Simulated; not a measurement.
# InCl2: one candidate structure

Where does InCl2 go from the start given, B2Ru type (Pmmn, No. 59)?

Program: an electronic-structure code. Level of theory: DFT PBE, scalar-relativistic, plane waves, PAW. These are calculated values, not measurements.

**1. The starting structure**

It takes space group Pmmn (No. 59, orthorhombic). The conventional cell has a = 4.108 Å, b = 6.660 Å, c = 5.800 Å, α = 90.00°, β = 90.00°, γ = 90.00°. In (site symmetry mm2) has 8 Cl at 3.10 to 3.23 Å as nearest neighbours. Around Cl (site symmetry m) lie 3 Cl at 2.54 to 2.73 Å and 4 In at 3.10 to 3.23 Å.

Coordinates:

```
In Cl
1.0
     4.10802    0.00000    0.00000
     0.00000    6.66029    0.00000
     0.00000    0.00000    5.79998
In Cl
2 4
Cartesian
  0.0000 0.0000 4.9253
  2.0540 3.3301 0.8746
  0.0000 5.3882 2.0938
  0.0000 1.2721 2.0938
  2.0540 2.0580 3.7062
  2.0540 4.6023 3.7062
```

This is candidate A: B2Ru type (Pmmn, No. 59).

**2. Quick check of gap, pressure and forces (candidate A)**

The input, input.yaml:

```yaml
crystal:
  lattice:
    - [4.1080169463, 0.0, 0.0]
    - [0.0, 6.6602927454, 0.0]
    - [0.0, 0.0, 5.7999750603]
  atoms:
    - { symbol: In, position: [0.0, 0.0, 0.8492] }
    - { symbol: In, position: [0.5, 0.5, 0.1508] }
    - { symbol: Cl, position: [0.0, 0.809, 0.361] }
    - { symbol: Cl, position: [0.0, 0.191, 0.361] }
    - { symbol: Cl, position: [0.5, 0.309, 0.639] }
    - { symbol: Cl, position: [0.5, 0.691, 0.639] }
basis:
  ecutwfc: 420
kpoints:
  mp_grid: { grid: [4, 4, 4] }
hamiltonian:
  xc: pbe
scf:
  occupations: { method: gaussian, width: 0.1 }
  lower_state_search: "off"
output:
  forces: true
  stress: true
  eigenvalues: true
```

On the command line:

```console
$ dft run input.yaml --threads 1 --pin off --max-ram 2560MiB --backend cpu --events-out ev --progress --plain --runs-dir out
```

The program printed (excerpt; [...] marks lines left out):

```text
[...]
SCF converged after 8 iterations
Free energy (F): -15513.815935 eV
[...]
E sigma→0 (E₀):  -15513.790710 eV
Entropy (-TS):   -0.050450 eV (-8.408 meV/atom)
Fermi energy:    4.667415 eV
[...]
--- Forces (eV/Å), atoms counted from 1 ---
  atom   1  In     0.00000000     0.00000000    -0.22882513
  atom   2  In     0.00000000     0.00000000     0.22882513
  atom   3  Cl     0.00000000    -0.79245462    -2.30473694
  atom   4  Cl     0.00000000     0.79245462    -2.30473694
  atom   5  Cl     0.00000000    -0.79245462     2.30473694
  atom   6  Cl     0.00000000     0.79245462     2.30473694
[...]
--- Stress (GPa, compression-positive) ---
        6.839755       0.000000       0.000000
        0.000000       6.798791       0.000000
        0.000000       0.000000       3.028723
  P = ⅓ Tr σ = 5.5558 GPa (55.558 kbar)
--- Band table (eV; the first three rows and the last of 27) ---
[...]
```

Wall time 4.7 s (1 thread of Intel Xeon 6975P-C (Granite Rapids), shared host); peak memory 0.45 GiB.

Read-out: pressure 5.6 GPa, largest force 2.44 eV/Å, gap on this mesh none (metal). With stress or forces this large, a rough relaxation on a coarse mesh goes ahead of the careful one.

**3. A loose first relaxation (candidate A)**

Edit input.yaml of step 2 so:

```diff
@@ -25 +25,6 @@
   eigenvalues: true
+relax:
+  adjacent_minimum: "off"
+  f_tol: 0.04
+  max_steps: 70
+  cell: { stress_tol: 0.4 }
```

On the command line:

```console
$ dft run input.yaml --threads 1 --pin off --max-ram 2560MiB --backend cpu --events-out ev --progress --plain --runs-dir out
```

The program printed:

```text
Warning: RAYON_NUM_THREADS=1 ignored (pool sized by the plan → 1); use --threads N
Engine: dft, x86_64-unknown-linux-gnu
Pseudopotentials: kind: paw
Pseudopotential: In, paw, valence charge 13, recommended cutoff 420 eV (normal), In.paw
Pseudopotential: Cl, paw, valence charge 7, recommended cutoff 420 eV (normal), Cl.paw
Functional definition: PBE
  parameter kappa = 0.804
  parameter beta = 0.06672455060314922
  exchange = pbe_x(kappa = kappa, mu = beta*pi^2/3)
  correlation = pbe_c(beta = beta)
Crystal: 6 atoms, lattice volume = 158.691 Å³
Basis set: ecut = 420 eV, 3085 PW (Γ), exchange–correlation on 60×90×80 points (8 copies of the dense FFT grid, shifted against one another)
Bands: 33, of which v1, the nominal top of the filled ones, is band 27 counted from 1 (26 counted from 0)
Symmetry: 8 space group operations
Space group: Pmmn (ITA 59), of the structure as read, at distance tolerance 5.4e-5 Å
k-points: 27 of 64
Non-local potential: In, projectors of the file, l = 0: 2, l = 1: 2, l = 2: 2, l = 3: 2
Non-local potential: Cl, projectors of the file, l = 0: 2, l = 1: 2, l = 2: 2
PAW form: soft (Blöchl's): semilocal exchange-correlation on the pseudo side does not see the compensation charge
PAW one-centre angular grid: In, 590 points (default); XC on 64 Gauss nodes
PAW one-centre angular grid: Cl, 110 points (default); XC on 64 Gauss nodes
Initial density: superposition of atomic densities (neutral atoms: chi_scale 0, normalization atom), corrected by the library's trained network
Initial wavefunctions: pseudopotential atomic-orbital guess
Functional: x = pbe(κ = 0.804, μ = 0.2195149727645171), c = pbe(β = 0.06672455060314922)
SCF iter   1: F=—  HF=-15513.830876 eV  |F-HF|=—  |Δ(HF+E_count)|=         —  Δρ=6.46e-3  dr2=4.28e-2  ethr=1.77e-3  ⟨swp⟩=6.8  Hψ=3785  notcnv=0  defer=5
preconditioner: auto → LDOS  [metal: Δε(μ)=0.038 eV  Ē_g=11.994 eV  σ=0.100 eV  W_gap=0.21  n_scr=34 (ndim 8)  ℏωp=21.7 eV  f_vac=0.054  D(μ)=9.38/eV (n_scr^D=96)  β→1.0]
SCF iter   2: F=—  HF=-15513.819000 eV  |F-HF|=—  |Δ(HF+E_count)|=   1.19e-2  Δρ=3.39e-3  dr2=1.15e-2  ethr=7.93e-5  ⟨swp⟩=2.1  Hψ=1781  notcnv=0  defer=8
SCF iter   3: F=—  HF=-15513.816317 eV  |F-HF|=—  |Δ(HF+E_count)|=   2.68e-3  Δρ=7.08e-4  dr2=1.91e-3  ethr=2.13e-5  ⟨swp⟩=2.7  Hψ=1518  notcnv=0  defer=8
SCF iter   4: F=—  HF=-15513.816064 eV  |F-HF|=—  |Δ(HF+E_count)|=   2.53e-4  Δρ=4.54e-4  dr2=4.64e-4  ethr=3.53e-6  ⟨swp⟩=2.9  Hψ=1516  notcnv=0  defer=8
SCF iter   5: F=—  HF=-15513.815952 eV  |F-HF|=—  |Δ(HF+E_count)|=   1.12e-4  Δρ=1.16e-4  dr2=5.17e-5  ethr=8.59e-7  ⟨swp⟩=2.0  Hψ=1240  notcnv=0  defer=8
SCF iter   6: F=—  HF=-15513.815935 eV  |F-HF|=—  |Δ(HF+E_count)|=   1.74e-5  Δρ=3.93e-5  dr2=3.27e-6  ethr=9.58e-8  ⟨swp⟩=2.3  Hψ=1382  notcnv=0  defer=9
SCF iter   7: F=—  HF=-15513.815935 eV  |F-HF|=—  |Δ(HF+E_count)|=   5.44e-7  Δρ=1.45e-5  dr2=3.37e-7  ethr=6.05e-9  ⟨swp⟩=2.0  Hψ=1477  notcnv=0  defer=9
SCF iter   8: F=-15513.815935 eV  HF=-15513.815936 eV  |F-HF|=2.84e-8  |Δ(HF+E_count)|=   9.65e-8  Δρ=4.62e-6  dr2=5.08e-8  ethr=1.85e-10  ⟨swp⟩=9.1  Hψ=4177  notcnv=0
SCF 1 converged in 8 iterations: F = -15513.815935 eV  dr2 = 5.08e-8
relax step   1: F+E_penalty+E_count = -15513.81593548 eV  Δ(F+E_penalty+E_count) = +0.000e0 eV  max|allowed force component| = 2.305e0 eV/Å  Δτ_max = 0.0000 Å  P = +5.556 GPa  Ω = 158.691 Å³  (8 SCF iters, dr2 threshold 1.00e-7 eV, accepted)
Crystal: 6 atoms, lattice volume = 165.058 Å³
Basis set: ecut = 420 eV, 3207 PW (Γ), exchange–correlation on 60×90×80 points (8 copies of the dense FFT grid, shifted against one another)
Initial density: handed on by an earlier stage of this run
Initial wavefunctions: those handed on with the density
iter 1 solved again at ethr=1.17e-3 eV; its pass at ethr=3.10e-3 eV (dr2=6.34e-1 eV) is discarded
SCF iter   1: F=—  HF=-15515.972851 eV  |F-HF|=—  |Δ(HF+E_count)|=         —  Δρ=1.30e-2  dr2=6.35e-1  ethr=1.17e-3  ⟨swp⟩=1.5  Hψ=5173  notcnv=0
preconditioner: auto → LDOS  [metal: Δε(μ)=0.016 eV  Ē_g=12.163 eV  σ=0.100 eV  W_gap=0.09  n_scr=34 (ndim 8)  ℏωp=21.2 eV  f_vac=0.066  D(μ)=4.17/eV (n_scr^D=28)  β→1.0]
SCF iter   2: F=—  HF=-15515.941751 eV  |F-HF|=—  |Δ(HF+E_count)|=   3.11e-2  Δρ=1.21e-2  dr2=4.47e-1  ethr=1.17e-3  ⟨swp⟩=3.3  Hψ=1864  notcnv=0
SCF iter   3: F=—  HF=-15515.820785 eV  |F-HF|=—  |Δ(HF+E_count)|=   1.21e-1  Δρ=3.22e-3  dr2=3.73e-2  ethr=8.27e-4  ⟨swp⟩=3.0  Hψ=1840  notcnv=0  defer=10
SCF iter   4: F=—  HF=-15515.812688 eV  |F-HF|=—  |Δ(HF+E_count)|=   8.10e-3  Δρ=1.16e-3  dr2=4.10e-3  ethr=6.92e-5  ⟨swp⟩=2.3  Hψ=1361  notcnv=0  defer=10
SCF iter   5: F=—  HF=-15515.811449 eV  |F-HF|=—  |Δ(HF+E_count)|=   1.24e-3  Δρ=3.83e-4  dr2=1.87e-4  ethr=7.60e-6  ⟨swp⟩=2.1  Hψ=1590  notcnv=0  defer=10
SCF iter   6: F=—  HF=-15515.811448 eV  |F-HF|=—  |Δ(HF+E_count)|=   1.17e-6  Δρ=7.04e-5  dr2=6.82e-6  ethr=3.46e-7  ⟨swp⟩=2.0  Hψ=1530  notcnv=0  defer=10
SCF iter   7: F=-15515.811457 eV  HF=-15515.811457 eV  |F-HF|=1.01e-7  |Δ(HF+E_count)|=   8.66e-6  Δρ=1.84e-5  dr2=5.40e-7  ethr=1.11e-9  ⟨swp⟩=7.4  Hψ=4786  notcnv=0
SCF 2 converged in 7 iterations: F = -15515.811457 eV  dr2 = 5.40e-7
relax step   2: F+E_penalty+E_count = -15515.81145667 eV  Δ(F+E_penalty+E_count) = -1.996e0 eV  max|allowed force component| = 1.715e0 eV/Å  Δτ_max = 0.1980 Å  P = +0.613 GPa  Ω = 165.058 Å³  energy of the carried Pulay correction = -6.247e-4 eV  (7 SCF iters, dr2 threshold 6.00e-7 eV, accepted)
Crystal: 6 atoms, lattice volume = 162.853 Å³
Basis set: ecut = 420 eV, 3193 PW (Γ), exchange–correlation on 60×90×80 points (8 copies of the dense FFT grid, shifted against one another)
iter 1 solved again at ethr=3.05e-4 eV; its pass at ethr=3.10e-3 eV (dr2=1.65e-1 eV) is discarded
SCF iter   1: F=—  HF=-15517.236615 eV  |F-HF|=—  |Δ(HF+E_count)|=         —  Δρ=9.06e-3  dr2=1.64e-1  ethr=3.05e-4  ⟨swp⟩=1.4  Hψ=4460  notcnv=0
preconditioner: auto → LDOS  [metal: Δε(μ)=0.051 eV  Ē_g=12.504 eV  σ=0.100 eV  W_gap=0.28  n_scr=34 (ndim 8)  ℏωp=21.4 eV  f_vac=0.066  D(μ)=4.67/eV (n_scr^D=34)  β→1.0]
SCF iter   2: F=—  HF=-15517.246394 eV  |F-HF|=—  |Δ(HF+E_count)|=   9.78e-3  Δρ=7.73e-3  dr2=1.89e-1  ethr=3.05e-4  ⟨swp⟩=3.0  Hψ=1902  notcnv=0
SCF iter   3: F=—  HF=-15517.194113 eV  |F-HF|=—  |Δ(HF+E_count)|=   5.23e-2  Δρ=1.01e-3  dr2=1.69e-3  ethr=3.05e-4  ⟨swp⟩=2.3  Hψ=1688  notcnv=0
SCF iter   4: F=—  HF=-15517.194070 eV  |F-HF|=—  |Δ(HF+E_count)|=   4.30e-5  Δρ=2.48e-4  dr2=1.92e-4  ethr=3.14e-6  ⟨swp⟩=2.2  Hψ=1621  notcnv=0
SCF iter   5: F=—  HF=-15517.194068 eV  |F-HF|=—  |Δ(HF+E_count)|=   1.76e-6  Δρ=1.50e-4  dr2=5.15e-5  ethr=3.55e-7  ⟨swp⟩=2.4  Hψ=1548  notcnv=0
SCF iter   6: F=—  HF=-15517.194058 eV  |F-HF|=—  |Δ(HF+E_count)|=   1.01e-5  Δρ=6.05e-5  dr2=1.29e-5  ethr=9.54e-8  ⟨swp⟩=2.9  Hψ=1664  notcnv=0
SCF iter   7: F=-15517.194054 eV  HF=-15517.194054 eV  |F-HF|=3.81e-9  |Δ(HF+E_count)|=   3.65e-6  Δρ=1.42e-5  dr2=3.80e-7  ethr=1.11e-9  ⟨swp⟩=5.4  Hψ=4507  notcnv=0
SCF 3 converged in 7 iterations: F = -15517.194054 eV  dr2 = 3.80e-7
relax step   3: F+E_penalty+E_count = -15517.19405407 eV  Δ(F+E_penalty+E_count) = -1.383e0 eV  max|allowed force component| = 1.011e0 eV/Å  Δτ_max = 0.1950 Å  P = -0.471 GPa  Ω = 162.853 Å³  energy of the carried Pulay correction = -4.111e-4 eV  (7 SCF iters, dr2 threshold 6.00e-7 eV, accepted)
[... 13 lines left out ...]
relax step   4: F+E_penalty+E_count = -15517.95212897 eV  Δ(F+E_penalty+E_count) = -7.581e-1 eV  max|allowed force component| = 5.048e-1 eV/Å  Δτ_max = 0.2000 Å  P = -1.470 GPa  Ω = 172.239 Å³  energy of the carried Pulay correction = -1.300e-3 eV  (8 SCF iters, dr2 threshold 6.00e-7 eV, accepted)
[... 14 lines left out ...]
relax step   5: F+E_penalty+E_count = -15518.22147806 eV  Δ(F+E_penalty+E_count) = -2.693e-1 eV  max|allowed force component| = 2.138e-1 eV/Å  Δτ_max = 0.1841 Å  P = -0.043 GPa  Ω = 177.346 Å³  energy of the carried Pulay correction = -1.764e-3 eV  (9 SCF iters, dr2 threshold 6.00e-7 eV, accepted)
[... 11 lines left out ...]
relax step   6: F+E_penalty+E_count = -15518.26695749 eV  Δ(F+E_penalty+E_count) = -4.548e-2 eV  max|allowed force component| = 1.056e-1 eV/Å  Δτ_max = 0.1092 Å  P = +0.374 GPa  Ω = 177.850 Å³  energy of the carried Pulay correction = -1.808e-3 eV  (6 SCF iters, dr2 threshold 6.00e-7 eV, accepted)
[... 14 lines left out ...]
relax step   7: F+E_penalty+E_count = -15518.31681438 eV  Δ(F+E_penalty+E_count) = -4.986e-2 eV  max|allowed force component| = 7.062e-2 eV/Å  Δτ_max = 0.1806 Å  P = +0.219 GPa  Ω = 190.019 Å³  energy of the carried Pulay correction = -2.855e-3 eV  (9 SCF iters, dr2 threshold 6.00e-7 eV, accepted)
[... 12 lines left out ...]
relax step   8: F+E_penalty+E_count = -15518.32741999 eV  Δ(F+E_penalty+E_count) = -1.061e-2 eV  max|allowed force component| = 2.992e-2 eV/Å  Δτ_max = 0.0410 Å  P = +0.008 GPa  Ω = 193.853 Å³  energy of the carried Pulay correction = -3.169e-3 eV  (7 SCF iters, dr2 threshold 5.22e-7 eV, accepted)
[... 14 lines left out ...]
relax step   9: F+E_penalty+E_count = -15518.32845854 eV  Δ(F+E_penalty+E_count) = -1.039e-3 eV  max|allowed force component| = 2.700e-2 eV/Å  Δτ_max = 0.0524 Å  P = +0.018 GPa  Ω = 195.924 Å³  energy of the carried Pulay correction = -3.337e-3 eV  (9 SCF iters, accepted)
Basis set: ecut = 420 eV, 3837 PW (Γ), exchange–correlation on 60×100×90 points (8 copies of the dense FFT grid, shifted against one another)
Initial wavefunctions: pseudopotential atomic-orbital guess (no wavefunctions were taken with the density)
iter 1 solved again at ethr=8.27e-8 eV; its pass at ethr=3.10e-3 eV (dr2=4.47e-5 eV) is discarded
SCF iter   1: F=—  HF=-15518.334796 eV  |F-HF|=—  |Δ(HF+E_count)|=         —  Δρ=2.32e-4  dr2=1.24e-5  ethr=8.27e-8  ⟨swp⟩=3.2  Hψ=6442  notcnv=0
preconditioner: auto → LDOS  [metal: Δε(μ)=0.045 eV  Ē_g=12.886 eV  σ=0.100 eV  W_gap=0.24  n_scr=38 (ndim 8)  ℏωp=19.5 eV  f_vac=0.205  D(μ)=5.47/eV (n_scr^D=38)  β→1.0]
SCF iter   2: F=—  HF=-15518.335568 eV  |F-HF|=—  |Δ(HF+E_count)|=   7.72e-4  Δρ=2.38e-5  dr2=9.16e-7  ethr=2.29e-8  ⟨swp⟩=2.0  Hψ=1629  notcnv=0
SCF iter   3: F=—  HF=-15518.335563 eV  |F-HF|=—  |Δ(HF+E_count)|=   4.87e-6  Δρ=1.37e-5  dr2=2.09e-7  ethr=1.70e-9  ⟨swp⟩=2.2  Hψ=1641  notcnv=0
SCF iter   4: F=—  HF=-15518.335563 eV  |F-HF|=—  |Δ(HF+E_count)|=   4.90e-8  Δρ=3.39e-6  dr2=3.83e-8  ethr=3.87e-10  ⟨swp⟩=2.1  Hψ=1524  notcnv=0
SCF iter   5: F=—  HF=-15518.335563 eV  |F-HF|=—  |Δ(HF+E_count)|=   6.88e-9  Δρ=2.33e-6  dr2=1.78e-8  ethr=7.09e-11  ⟨swp⟩=1.0  Hψ=892  notcnv=0
SCF iter   6: F=-15518.335563 eV  HF=-15518.335563 eV  |F-HF|=1.38e-9  |Δ(HF+E_count)|=   4.08e-9  Δρ=8.98e-7  dr2=1.81e-9  ethr=7.11e-12  ⟨swp⟩=3.1  Hψ=3647  notcnv=0
SCF 10 converged in 6 iterations: F = -15518.335563 eV  dr2 = 1.81e-9
relax step  10: F+E_penalty+E_count = -15518.33556318 eV  Δ(F+E_penalty+E_count) = -7.105e-3 eV  max|allowed force component| = 2.734e-2 eV/Å  Δτ_max = 0.0000 Å  P = +0.068 GPa  Ω = 195.924 Å³  stress off target by 1.90e-1 GPa  SCF on the basis re-selected at this cell (its energy is not comparable with the rows above)  (6 SCF iters)
basis re-selected at this cell: Δ(F+E_penalty+E_count) = -7.105e-3 eV, ΔP = +0.051 GPa vs the last step (what re-selecting the basis moved, of the pressure what is left beyond the Pulay correction that the steps carried, after the strain that the cell walked since its last selection, with what the two solves' SCF thresholds leave and, on support functions, any second-order correction that the steps lacked; it is no measure of the basis error at this ecutwfc). The dense FFT grid was sized anew with the basis: this SCF ran on 30×50×45 points, the steps before it on 30×45×40, so part of this shift can come from that change (see relax.cell in the input reference). This SCF's stress stands 1.90e-1 GPa from its target on what of the cell is left free (relax.cell.stress_tol is 4.00e-1 GPa) and its largest allowed force component is 2.73e-2 eV/Å (relax.f_tol is 4.00e-2 eV/Å): within both
SCF converged after 6 iterations
Free energy (F): -15518.335563 eV
Harris-Foulkes:  -15518.335563 eV  (|F-HF|=1.38e-9)
Internal energy: -15518.308215 eV  (E = F + TS)
E sigma→0 (E₀):  -15518.321889 eV
Entropy (-TS):   -0.027348 eV (-4.558 meV/atom)
Fermi energy:    3.217978 eV
--- Per-component energies (eV) ---
  E_band       = -328.389949
  E_kinetic    = 1121.967001
  E_local      = -4621.006392  (includes V_loc(G=0)·N_el)
  E_nonlocal   = 849.444278
  E_hartree    = 1796.002592
  E_xc         = -856.232329
  E_vxc        = -682.199473  (∫ρ·V_xc dr)
  E_paw        = -10943.589917  (= ΣΔE_a)
  E_vpaw       = -588.600776  (= ΣTr[D̂ρ^β])
  E_aug_tail   = 0.000417  (compensation charges beyond the density's cutoff)
  E_ewald      = -2864.893865
  E_smearing   = -0.027348  (= −TS)
  E_closure    = -0.000000  (closes the sum)
  Σ components = -15518.335563   (vs F -15518.335563, Δ=0.00e0)
--- Forces (eV/Å), atoms counted from 1 ---
  atom   1  In     0.00000000     0.00000000    -0.02733750
  atom   2  In     0.00000000     0.00000000     0.02733750
  atom   3  Cl     0.00000000    -0.00643817     0.00257566
  atom   4  Cl     0.00000000     0.00643817     0.00257566
  atom   5  Cl     0.00000000    -0.00643817    -0.00257566
  atom   6  Cl     0.00000000     0.00643817    -0.00257566
  max |Σ_I F_I| component: 1.39e-17 eV/Å
--- Stress (GPa, compression-positive) ---
       -0.063453       0.000000       0.000000
        0.000000       0.190114       0.000000
        0.000000       0.000000       0.078831
  P = ⅓ Tr σ = 0.0685 GPa (0.685 kbar)
--- Band table (eV; the first three rows and the last of 27) ---
  k-point 0: bands = ["-12.4158", "-12.1362", "-12.0895", "-12.0227", "-11.2744", "-11.2478", "-11.2312", "-11.2276", "-11.2175", "-11.2138", "-11.2041", "-11.1893", "-10.9941", "-10.8339", "-3.2177", "-2.0171", "-1.2380", "-0.8263", "-0.5872", "-0.0347", "0.1053", "0.2727", "0.6069", "0.6155", "0.6910", "0.8812", "1.9981", "3.2701", "5.7480", "7.2487", "7.5327", "7.6867", "8.1653"]
  k-point 1: bands = ["-12.3984", "-12.1505", "-12.0790", "-12.0315", "-11.2740", "-11.2477", "-11.2312", "-11.2276", "-11.2155", "-11.2139", "-11.2040", "-11.1883", "-11.0031", "-10.8395", "-3.1935", "-1.9493", "-1.2846", "-0.7129", "-0.5583", "-0.0253", "0.1328", "0.2332", "0.4267", "0.5731", "0.5957", "0.7021", "2.2659", "3.2815", "5.7794", "7.5467", "7.6070", "7.7145", "8.0100"]
  k-point 2: bands = ["-12.3784", "-12.1672", "-12.0571", "-12.0516", "-11.2735", "-11.2477", "-11.2313", "-11.2275", "-11.2139", "-11.2134", "-11.2039", "-11.1871", "-11.0123", "-10.8453", "-3.1676", "-1.8849", "-1.3166", "-0.5626", "-0.5263", "-0.0277", "0.1652", "0.1907", "0.1991", "0.5026", "0.5345", "0.5752", "2.4931", "3.2856", "5.8151", "7.6711", "7.7436", "7.8570", "7.9038"]
  k-point 26: bands = ["-12.2199", "-12.2199", "-12.1106", "-12.1106", "-11.2489", "-11.2489", "-11.2382", "-11.2382", "-11.1867", "-11.1867", "-11.0325", "-11.0325", "-10.8642", "-10.8642", "-2.6541", "-2.6541", "-1.3932", "-1.3932", "-0.7809", "-0.7809", "-0.3995", "-0.3995", "0.4245", "0.4245", "0.5262", "0.5262", "3.2630", "3.2630", "7.1167", "7.1167", "7.4322", "7.4322", "8.4066"]
--- Relaxed structure (9 steps of the walk, 9 accepted, 1 SCFs on fresh bases) ---
  F+E_penalty+E_count = -15518.33556318 eV   max|allowed force component| = 2.734e-2 eV/Å   (the final SCF, on the basis selected at the relaxed cell)
  cell:  # Å, volume = 195.9244 Å³
    - [4.12068472674499, 0.0, 0.0]
    - [0.0, 7.321211975884939, 0.0]
    - [0.0, 0.0, 6.494358006849186]
  atoms:
    - { symbol: In, position: [-1.2147869436579602e-35, -1.736383611841398e-19, 0.8980014177954472] }
    - { symbol: In, position: [0.5, 0.5, 0.10199858220455266] }
    - { symbol: Cl, position: [-1.0682799755786082e-35, 0.7476848352544894, 0.2180364957981213] }
    - { symbol: Cl, position: [3.967897052149116e-36, 0.2523151647455107, 0.2180364957981213] }
    - { symbol: Cl, position: [0.5, 0.2476848352544893, 0.7819635042018784] }
    - { symbol: Cl, position: [0.5, 0.7523151647455105, 0.7819635042018784] }
```

Wall time 51 s (1 thread of Intel Xeon 6975P-C (Granite Rapids), shared host); peak memory 0.51 GiB.

Relaxation path:

| step | energy from step 1 (eV/cell) | largest force component (eV/Å) | pressure (GPa) | volume (Å³) |
| --- | --- | --- | --- | --- |
| 1 | 0.0000 | 2.3047 | 5.56 | 158.69 |
| 2 | -1.9955 | 1.7147 | 0.61 | 165.06 |
| 3 | -3.3781 | 1.0107 | -0.47 | 162.85 |
| 4 | -4.1362 | 0.5048 | -1.47 | 172.24 |
| 5 | -4.4055 | 0.2138 | -0.04 | 177.35 |
| 6 | -4.4510 | 0.1056 | 0.37 | 177.85 |
| 7 | -4.5009 | 0.0706 | 0.22 | 190.02 |
| 8 | -4.5115 | 0.0299 | 0.01 | 193.85 |
| 9 | -4.5125 | 0.0270 | 0.02 | 195.92 |
| 10 | -4.5196 | 0.0273 | 0.07 | 195.92 |

Step 1 is the start. Step 10 repeats the geometry before it on a plane-wave basis chosen anew for that cell, so its energy need not be comparable with the rows above.

|  | before | after | change |
| --- | --- | --- | --- |
| a (Å) | 4.108 | 4.121 | +0.3 % |
| b (Å) | 6.660 | 7.321 | +9.9 % |
| c (Å) | 5.800 | 6.494 | +12.0 % |
| volume (Å³/atom) | 26.45 | 32.65 | +23.5 % |
| shortest distance (Å) | 2.544 | 2.781 | +9.3 % |
| space group (0.01 Å) | Pmmn | Pmmn | same |

The end holds layers, chains or molecules that no bond joins, and this functional has no dispersion term, so the space between them comes out too large.

Forces and stress were held to the start's 8 operations: a distortion of lower symmetry was not tested.

[end of part 1 of 2]
